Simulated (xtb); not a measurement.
# C3H12GeSi (SMILES [SiH3]CC[CH2][GeH3]): GFN1-xTB

Wanted: an optimisation with harmonic vibrations of C3H12GeSi. 

The results are computed with xtb 6.7.1.

8 further runs of the same task are left out: 8 set aside as unsound or not needed.

## Step 1: The molecule

C3H12GeSi: 17 atoms, total charge 0, spin state singlet. SMILES: `[SiH3]CC[CH2][GeH3]`. The shape comes from GFN2-xTB, which is rough for such elements, and wasn't checked as a minimum. This is one conformer, not always the lowest. The run starts from this shape.

Bond lengths: Si1–C2 1.904 Å, C2–C3 1.527 Å, C3–C4 1.523 Å, C4–Ge5 1.971 Å, Si1–H6 1.467 Å, Si1–H7 1.466 Å, Si1–H8 1.465 Å, C2–H9 1.093 Å, C2–H10 1.093 Å, C3–H11 1.096 Å, C3–H12 1.094 Å, C4–H13 1.093 Å, C4–H14 1.092 Å, Ge5–H15 1.496 Å, Ge5–H16 1.496 Å, Ge5–H17 1.497 Å. Some angles: Si1–C2–C3 114.8°, C2–C3–C4 112.8°, C3–C4–Ge5 112.2°, Si1–C2–H9 109.6°, Si1–C2–H10 108.7°, C3–C2–H9 108.9°, C3–C2–H10 108.3°, C2–Si1–H6 111.0°, C2–Si1–H7 109.3°, C2–Si1–H8 108.4°.

## Step 2: An optimisation with harmonic vibrations at GFN1-xTB

struc.xyz

```xyz
17
start
Si    -0.15822    -0.38711    -2.49622
C      1.18051    -0.18949    -1.15671
C      0.69140    -0.39949     0.27438
C     -0.35640     0.62299     0.69527
Ge    -0.91177     0.39054     2.57225
H     -1.03061     0.79107    -2.54682
H     -0.96264    -1.57816    -2.20569
H      0.50383    -0.53645    -3.79427
H      1.63252     0.80243    -1.23443
H      1.98210    -0.90556    -1.35450
H      1.54347    -0.33769     0.96109
H      0.27376    -1.40618     0.37058
H      0.03928     1.63231     0.55958
H     -1.23467     0.53886     0.05240
H     -1.89312     1.43560     3.00080
H     -1.55500    -0.94108     2.79638
H      0.25557     0.46740     3.50592
```

On the command line:

```
xtb struc.xyz --ohess vtight --gfn 1 -P 1 | tee out.txt
```

The log of the run:

```text
* xtb version 6.7.1
[...]
          :  # basis functions                  56          :
[...]
          :  # electrons                        32          :
[...]
          :  Hamiltonian                  GFN1-xTB          :
[...]
          :  net charge                          0          :
          :  unpaired electrons                  0          :
[...]
   *** convergence criteria satisfied after 12 iterations ***
[...]
   *** GEOMETRY OPTIMIZATION CONVERGED AFTER 36 ITERATIONS ***
[...]
   *** convergence criteria satisfied after 3 iterations ***
[...]
         ::                     SUMMARY                     ::
         :::::::::::::::::::::::::::::::::::::::::::::::::::::
         :: total energy             -16.324546317681 Eh    ::
         :: gradient norm              0.000020742593 Eh/a0 ::
         :: HOMO-LUMO gap              5.614965741669 eV    ::
         ::.................................................::
         :: SCC energy               -16.504046059167 Eh    ::
         :: -> electrostatic           0.023137111453 Eh    ::
         :: repulsion energy           0.186167659757 Eh    ::
         :: dispersion energy         -0.006667918272 Eh    ::
         :: halogen bond corr.         0.000000000000 Eh    ::
         :: add. restraining           0.000000000000 Eh    ::
         :: total charge              -0.000000000000 e     ::
         :::::::::::::::::::::::::::::::::::::::::::::::::::::
[...]
        16        2.0000           -0.4463110             -12.1447 (HOMO)
        17                         -0.2399648              -6.5298 (LUMO)
[...]
     #   Z sym  total        # sym  WBO       # sym  WBO       # sym  WBO
 ---------------------------------------------------------------------------
     1  14 Si   4.091 --     2 C    1.057     8 H    0.937     6 H    0.936
                             7 H    0.935
     2   6 C    3.952 --     1 Si   1.057     3 C    0.971     9 H    0.929
                            10 H    0.928
     3   6 C    3.997 --     4 C    1.001     2 C    0.971    12 H    0.961
                            11 H    0.960
     4   6 C    3.984 --     3 C    1.001     5 Ge   0.993    13 H    0.937
                            14 H    0.924
     5  32 Ge   3.948 --     4 C    0.993    16 H    0.920    17 H    0.920
                            15 H    0.917
     6   1 H    0.991 --     1 Si   0.936
     7   1 H    0.990 --     1 Si   0.935
     8   1 H    0.989 --     1 Si   0.937
[...]
 projected vibrational frequencies (cm⁻¹)
eigval :       -0.00    -0.00    -0.00    -0.00     0.00     0.00
eigval :       52.22    76.07   122.96   148.21   168.68   180.86
eigval :      323.03   453.02   466.26   490.24   557.25   638.90
eigval :      653.64   691.43   722.49   785.85   823.15   848.77
eigval :      851.96   862.30   881.71   882.81   954.19  1024.31
eigval :     1058.02  1119.27  1191.49  1217.98  1267.09  1318.48
eigval :     1402.87  1423.35  1455.30  2157.93  2162.50  2169.80
eigval :     2200.06  2203.82  2217.17  2895.12  2909.89  2920.30
[...]
         ::                  THERMODYNAMIC                  ::
         :::::::::::::::::::::::::::::::::::::::::::::::::::::
         :: total free energy         -16.232446479554 Eh   ::
         ::.................................................::
         :: total energy              -16.324546317681 Eh   ::
         :: zero point energy           0.127029760064 Eh   ::
         :: G(RRHO) w/o ZPVE           -0.034929921936 Eh   ::
         :: G(RRHO) contrib.            0.092099838128 Eh   ::
         :::::::::::::::::::::::::::::::::::::::::::::::::::::
[...]
          | TOTAL ENERGY              -16.324546317681 Eh   |
          | TOTAL ENTHALPY            -16.187104119106 Eh   |
          | TOTAL FREE ENERGY         -16.232446479554 Eh   |
          | GRADIENT NORM               0.000020741391 Eh/α |
[...]
```

Standard error:

```text
normal termination of xtb
```

It took 7.1 s on 1 thread of Intel Xeon Platinum 8259CL at 2.50GHz (Skylake/Cascade Lake), shared host.

## Step 3: Summary of results

At GFN1-xTB:

| quantity | value |
| --- | --- |
| total energy at the end | -16.32455 Eh |
| dipole moment | 1.44 D |
| HOMO energy | -12.14 eV |
| LUMO energy | -6.53 eV |
| HOMO–LUMO gap | 5.61 eV |
| dispersion energy | -17.51 kJ/mol |
| lowest harmonic wavenumber | 52 cm⁻¹ |
| highest harmonic wavenumber | 2950 cm⁻¹ |
| zero-point energy | 333.5 kJ/mol |

At the final geometry: Bond lengths: Si1–C2 1.903 Å, C2–C3 1.544 Å, C3–C4 1.535 Å, C4–Ge5 1.960 Å, Si1–H6 1.453 Å, Si1–H7 1.454 Å, Si1–H8 1.453 Å, C2–H9 1.102 Å, C2–H10 1.102 Å, C3–H11 1.099 Å, C3–H12 1.099 Å, C4–H13 1.099 Å, C4–H14 1.101 Å, Ge5–H15 1.493 Å, Ge5–H16 1.493 Å, Ge5–H17 1.494 Å. Some angles: Si1–C2–C3 115.8°, C2–C3–C4 112.3°, C3–C4–Ge5 111.7°, Si1–C2–H9 110.4°, Si1–C2–H10 110.9°, C3–C2–H9 107.6°, C3–C2–H10 107.0°, C2–Si1–H6 111.7°, C2–Si1–H7 110.2°, C2–Si1–H8 109.0°. All 45 modes are real, so the shape is a minimum at this level.
